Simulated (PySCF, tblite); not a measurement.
# C4H10ClGeN: geometry, infrared bands and NMR shifts

What infrared bands and NMR shifts should C4H10ClGeN (`C=C[N](C)[Ge@H]([CH3])[Cl]`) show?

Programs: tblite 0.8.0 and PySCF 2.14.0, with density-fitted response routines of our own. Each step states its level of theory. These are calculated values for one molecule in the gas phase, unless marked as measured. Atoms count from 0, in the outputs and in this text.

### Step 1. The molecule as given

17 atoms, charge 0, multiplicity 1; geometry from: force field or distance geometry start.

Bonds of the start (Å): C0–C1 1.32, C1–N2 1.43, N2–C3 1.48, N2–Ge4 1.86, Ge4–C5 1.95, Ge4–Cl6 2.15, C0–H7 1.09, C0–H8 1.08, C1–H9 1.09, C3–H10 1.12, C3–H11 1.10, C3–H12 1.10, Ge4–H13 1.55, C5–H14 1.11, C5–H15 1.11, C5–H16 1.10.

### Step 2. Geometry optimisation with GFN2-xTB

What the job is given:

```
{"job": {"kind": "relax", "xc": "GFN2-xTB", "basis": "xTB"}, "charge": 0, "multiplicity": 1}
C     -1.876100    -1.779000     0.332800
C     -0.700900    -1.177500     0.436400
N     -0.483600     0.216800     0.198700
C     -1.576400     1.128500    -0.209400
Ge     1.236700     0.903900     0.397000
C      2.427300     0.001000    -0.852200
Cl     1.921100     0.578800     2.413700
H     -2.767900    -1.229100     0.048800
H     -1.970900    -2.838700     0.536700
H      0.146200    -1.791900     0.745000
H     -2.360800     1.136800     0.585200
H     -1.204800     2.153300    -0.339100
H     -2.022200     0.780700    -1.150500
H      1.253600     2.425100     0.084400
H      3.453400     0.422200    -0.739900
H      2.441800    -1.083400    -0.612900
H      2.076600     0.164400    -1.884500
```

Run with:

```sh
$ OMP_NUM_THREADS=1 python probes_run.py task.json out
```

The driver reads the jobs from task.json and runs them one after another.

The log of the run:

```text
step      E/eV     max force
  0    -627.94167    1.503
  1    -628.02908    0.837
  2    -628.08599    0.803
  3    -628.12069    0.516
  4    -628.15069    0.298
  5    -628.16503    0.315
  6    -628.17936    0.495
  7    -628.18955    0.398
  8    -628.19433    0.187
  9    -628.19724    0.186
 10    -628.20042    0.174
 11    -628.20395    0.231
 12    -628.20671    0.162
 13    -628.20824    0.069
 14    -628.20899    0.061
 15    -628.20943    0.055
 16    -628.20975    0.047
 17    -628.21004    0.053
 18    -628.21038    0.049
 19    -628.21080    0.054
 20    -628.21123    0.057
 21    -628.21165    0.074
 22    -628.21205    0.068
 23    -628.21239    0.055
 24    -628.21259    0.035
 25    -628.21271    0.026
 26    -628.21282    0.033
 27    -628.21297    0.034
 28    -628.21313    0.035
 29    -628.21324    0.023
 30    -628.21331    0.018
 31    -628.21337    0.023
 32    -628.21343    0.023
 33    -628.21349    0.023
 34    -628.21354    0.018
 35    -628.21359    0.017
 36    -628.21365    0.022
 37    -628.21372    0.030
 38    -628.21378    0.028
 39    -628.21383    0.018
 40    -628.21387    0.014
 41    -628.21390    0.018
 42    -628.21395    0.026
 43    -628.21400    0.023
 44    -628.21404    0.015
 45    -628.21407    0.011
 46    -628.21410    0.024
 47    -628.21415    0.035
 48    -628.21422    0.035
 49    -628.21429    0.021
 50    -628.21435    0.017
 51    -628.21439    0.020
 52    -628.21443    0.025
 53    -628.21447    0.020
 54    -628.21450    0.009
```

Step by step: (not every step is listed)

```
step  energy from step 0 (eV)  largest force (eV/Å)
   0                   0.0000                1.5033
   1                  -0.0874                0.8375
   2                  -0.1443                0.8027
   3                  -0.1790                0.5161
   4                  -0.2090                0.2983
   5                  -0.2234                0.3152
   6                  -0.2377                0.4950
   7                  -0.2479                0.3978
   8                  -0.2527                0.1871
  12                  -0.2650                0.1618
  16                  -0.2681                0.0469
  20                  -0.2696                0.0572
  24                  -0.2709                0.0354
  28                  -0.2715                0.0352
  32                  -0.2718                0.0226
  36                  -0.2720                0.0217
  40                  -0.2722                0.0139
  44                  -0.2724                0.0151
  48                  -0.2725                0.0353
  49                  -0.2726                0.0215
  50                  -0.2727                0.0170
  51                  -0.2727                0.0203
  52                  -0.2728                0.0252
  53                  -0.2728                0.0197
  54                  -0.2728                0.0095
```

Distances of close pairs at the start and the end, largest changes first:

```
   bond  before (Å)  after (Å)  change (Å)
  C1–N2       1.431      1.380      -0.051
Ge4–Cl6       2.154      2.117      -0.037
 Ge4–C5       1.948      1.984      +0.036
  N2–C3       1.481      1.446      -0.035
Ge4–H13       1.553      1.521      -0.033
 C5–H14       1.115      1.086      -0.029
 C3–H10       1.117      1.093      -0.024
 C5–H15       1.111      1.087      -0.023
```

The end geometry stands in the next job.

### Step 3. Vibrational analysis with GFN2-xTB

What the job is given:

```
{"job": {"kind": "ir", "xc": "GFN2-xTB", "basis": "xTB"}, "charge": 0, "multiplicity": 1}
C     -1.890359    -1.722447     0.315113
C     -0.731168    -1.084319     0.427605
N     -0.481799     0.254737     0.206391
C     -1.602484     1.093785    -0.154522
Ge     1.242016     0.895758     0.346904
C      2.503755    -0.041308    -0.863154
Cl     1.894407     0.583009     2.336786
H     -2.803985    -1.241560     0.018808
H     -1.950196    -2.774199     0.526037
H      0.155274    -1.630833     0.734871
H     -2.379417     1.051669     0.613175
H     -1.257374     2.123474    -0.248221
H     -2.035721     0.779231    -1.108426
H      1.093367     2.389592     0.105193
H      3.508209     0.348665    -0.728096
H      2.515721    -1.104810    -0.638086
H      2.212757     0.091585    -1.900287
```

The log of the run:

```text
mode    cm-1     km/mol
  1      -8.2      0.97
  2      61.6      0.82
  3      82.0      0.15
  4     115.5      1.28
  5     137.2      4.70
  6     145.4      3.63
  7     227.2      2.85
  8     235.2      7.92
  9     259.3      8.42
 10     305.0      5.36
 11     358.3     36.93
 12     366.2     51.26
 13     554.2     18.48
 14     596.6    154.23
 15     621.7      7.08
 16     635.3      1.34
 17     663.0    107.88
 18     776.3    138.27
 19     791.5     88.16
 20     798.6     52.52
 21     961.6    104.14
 22     976.1     11.01
 23    1033.7     29.69
 24    1104.6      0.31
 25    1169.7     27.66
 26    1262.6     97.75
 27    1307.2      5.56
 28    1326.3     11.83
 29    1402.6      9.50
 30    1426.9     33.49
 31    1440.7      1.74
 32    1444.9      0.63
 33    1468.2      2.82
 34    1502.5     11.61
 35    1700.5    223.64
 36    1840.0    343.90
 37    2931.2     43.35
 38    2955.2     32.26
 39    2990.7     23.66
 40    2999.3     63.58
 41    3015.5     16.72
 42    3029.7      7.21
 43    3036.3     14.92
 44    3130.3     16.63
 45    3153.0     47.60
```

The strongest bands and the atoms that carry them (share of the mass-weighted mode):

```
cm⁻¹  km/mol                                  atoms
 597   154.2                               H13 76 %
 663   107.9                               H13 83 %
 776   138.3            H14 38 %, H16 35 %, C5 17 %
 792    88.2  H15 36 %, H16 15 %, H13 15 %, C5 14 %
 962   104.1    N2 25 %, H11 19 %, H8 16 %, C0 12 %
1263    97.8              N2 47 %, C1 23 %, H7 10 %
1700   223.6                       C1 54 %, C0 36 %
1840   343.9                               H13 98 %
```

### Step 4. Nuclear shieldings: PBE0/pcSseg-1

Settings changed since step 3:

```diff
@@ -1,2 +1,2 @@
-{"job": {"kind": "ir", "xc": "GFN2-xTB", "basis": "xTB"}, "charge": 0, "multiplicity": 1}
+{"job": {"kind": "nmr", "xc": "PBE0", "basis": "pcSseg-1"}, "charge": 0, "multiplicity": 1}
 C     -1.890359    -1.722447     0.315113
```

With the program's defaults for keys left out, this is: GIAO PBE0/pcSseg-1 NMR shielding, non-relativistic, gas phase.

The log of the run:

```text
coarse grid: 64296 points
cycle   1  E = -2749.3844774897  dE =  4.001e-03  |g| = 1.006e+00  |ddm| = 3.767e+00
cycle   2  E = -2749.3168247728  dE =  6.765e-02  |g| = 1.139e+00  |ddm| = 1.393e+00
cycle   3  E = -2749.4960833366  dE = -1.793e-01  |g| = 1.116e-01  |ddm| = 8.984e-01
cycle   4  E = -2749.4977196927  dE = -1.636e-03  |g| = 7.415e-02  |ddm| = 1.665e-01
cycle   5  E = -2749.4990600163  dE = -1.340e-03  |g| = 1.376e-02  |ddm| = 6.829e-02
cycle   6  E = -2749.4991003339  dE = -4.032e-05  |g| = 3.612e-03  |ddm| = 1.344e-02
cycle   7  E = -2749.4991027449  dE = -2.411e-06  |g| = 1.241e-03  |ddm| = 3.159e-03
final grid: 134328 points
cycle   8  E = -2749.4991388500  dE =  1.661e-07  |g| = 1.611e-03  |ddm| = 2.740e-03
cycle   9  E = -2749.4991383087  dE =  5.413e-07  |g| = 2.269e-03  |ddm| = 2.948e-03
cycle  10  E = -2749.4991394367  dE = -1.128e-06  |g| = 1.557e-04  |ddm| = 1.669e-03
cycle  11  E = -2749.4991394417  dE = -4.979e-09  |g| = 4.571e-05  |ddm| = 1.508e-04
cycle  12  E = -2749.4991394421  dE = -4.356e-10  |g| = 7.518e-06  |ddm| = 4.223e-05
converged SCF energy = -2749.4991394421

GIAO shielding tensors (ppm)
atom      isotropic    diamagn.    paramagn.     s11        s22        s33       span
  0 C      101.027     255.485    -154.458     15.918    112.742    174.421    158.503
  1 C       41.271     254.391    -213.121    -73.301     59.526    137.587    210.888
  2 N      165.069     335.681    -170.612    104.034    187.122    204.050    100.016
  3 C      150.275     245.554     -95.278    127.303    141.094    182.428     55.125
  4 Ge    1261.733    2757.496   -1495.763   1203.025   1271.041   1311.133    108.108
  5 C      179.342     251.772     -72.429    163.307    178.316    196.403     33.096
  6 Cl     930.745    1149.441    -218.696    807.017    973.324   1011.893    204.875
  7 H       27.868      32.460      -4.592     24.919     25.169     33.515      8.596
  8 H       27.605      30.018      -2.414     25.255     25.745     31.814      6.559
  9 H       25.142      33.791      -8.649     20.586     23.037     31.805     11.219
 10 H       28.811      30.146      -1.335     24.878     25.659     35.898     11.020
 11 H       28.756      30.848      -2.092     23.365     28.565     34.339     10.973
 12 H       28.899      31.035      -2.137     24.762     25.782     36.152     11.391
 13 H       26.111      29.451      -3.340     19.697     21.308     37.328     17.631
 14 H       31.004      27.721       3.283     25.888     28.275     38.850     12.962
 15 H       30.597      31.160      -0.563     25.898     28.794     37.099     11.201
 16 H       31.212      30.946       0.267     26.085     28.111     39.441     13.356
```

It took 72 s on 1 thread of Intel Xeon at 2.70GHz, shared host; peak memory 1 GiB.

The references, computed at this level on geometries of the same kind, shield at (ppm): 1H TMS 31.72, 13C TMS 186.9, 15N NH3 267.7, 73Ge GeMe4 1331, 35Cl HCl 950. Their shielding less the atom's gives the shift. The references are single molecules in the gas phase, so shifts against H2O, NH3, PH3, H3PO4 or CFCl3 are not on the usual liquid scales and can be off by tens of ppm. Atoms listed in one row are averaged.

```
        atoms                                                  environment  σ (ppm)  δ (ppm)
           C1                               alkene carbon bearing nitrogen     41.3    145.7
           C0                β carbon of an enol-ether or enamine type C=C    101.0     85.9
           C3                                    methyl carbon bonded to N    150.3     36.6
           C5                                   methyl carbon bonded to Ge    179.3      7.6
           H9                hydrogen on an alkene carbon bearing nitrogen    25.14     6.57
          H13                   hydrogen on a germanium bonded to C, Cl, N    26.11     5.61
           H8  hydrogen on a β carbon of an enol-ether or enamine type C=C    27.60     4.11
           H7  hydrogen on a β carbon of an enol-ether or enamine type C=C    27.87     3.85
H10, H11, H12                      hydrogen on a methyl carbon bonded to N    28.82     2.89
H14, H15, H16                     hydrogen on a methyl carbon bonded to Ge    30.94     0.78
           N2                                             enamine nitrogen    165.1    102.7
          Ge4                              germanium bonded to C, Cl, N, H     1262       69
          Cl6                                        chlorine bonded to Ge      931       19
```

Charges from the same density, by scheme (e):

```
atoms  Mulliken    IAO  Hirshfeld  ESP fit
   C0     -0.25  -0.43      -0.17    -0.59
   C1      0.09  -0.03      -0.01    -0.14
   N2     -0.88  -0.41      -0.15    -0.01
   C3     -0.05  -0.30      -0.07    -0.43
  Ge4      0.80   0.92       0.44     0.44
   C5     -0.53  -0.69      -0.20    -0.49
  Cl6     -0.33  -0.32      -0.17    -0.24
```

Mayer bond orders: C0–C1 1.89, C1–N2 1.05, N2–C3 0.96, N2–Ge4 0.80, Ge4–C5 1.02, Ge4–Cl6 0.96.

### Step 5. What came out

| quantity | value |
| --- | --- |
| strongest single infrared mode (GFN2-xTB) | 1840 cm⁻¹, 344 km/mol |
| zero-point energy (GFN2-xTB) | 80.5 kcal/mol |
| 13C shifts against TMS (PBE0/pcSseg-1) | 145.7, 85.9, 36.6, 7.6 ppm |
| 1H shifts against TMS (PBE0/pcSseg-1, means over atoms taken as alike) | 6.57, 5.61, 4.11, 3.85, 2.89, 0.78 ppm |
| 15N shifts against NH3 (PBE0/pcSseg-1) | 102.7 ppm |
| 73Ge shifts against GeMe4 (PBE0/pcSseg-1) | 69 ppm |
| 35Cl shifts against HCl (PBE0/pcSseg-1) | 19 ppm |

In words: Relaxing lowered the energy by 0.273 eV in 54 steps; the close pair that moved most is C1–N2, from 1.431 to 1.380 Å. The lowest mode is slightly imaginary (8i cm⁻¹), a soft motion within the noise of the Hessian, so the minimum is not strictly shown. The strongest single mode, at 1840 cm⁻¹, moves mainly H13. GFN2-xTB is a fitted tight-binding method: band positions and strengths are rough. Its intensities can rank the bands wrongly. C1 (alkene carbon bearing nitrogen) lies farthest downfield among carbon, at 145.7 ppm; an sp2 carbon further deshielded by the attached heteroatom. H9 (hydrogen on an alkene carbon bearing nitrogen) lies farthest downfield among hydrogen, at 6.57 ppm; a vinylic proton, deshielded by the sp2 carbon and the C=C anisotropy. Spin-orbit coupling is left out, which matters for shieldings and couplings at and beside the heavy atoms.
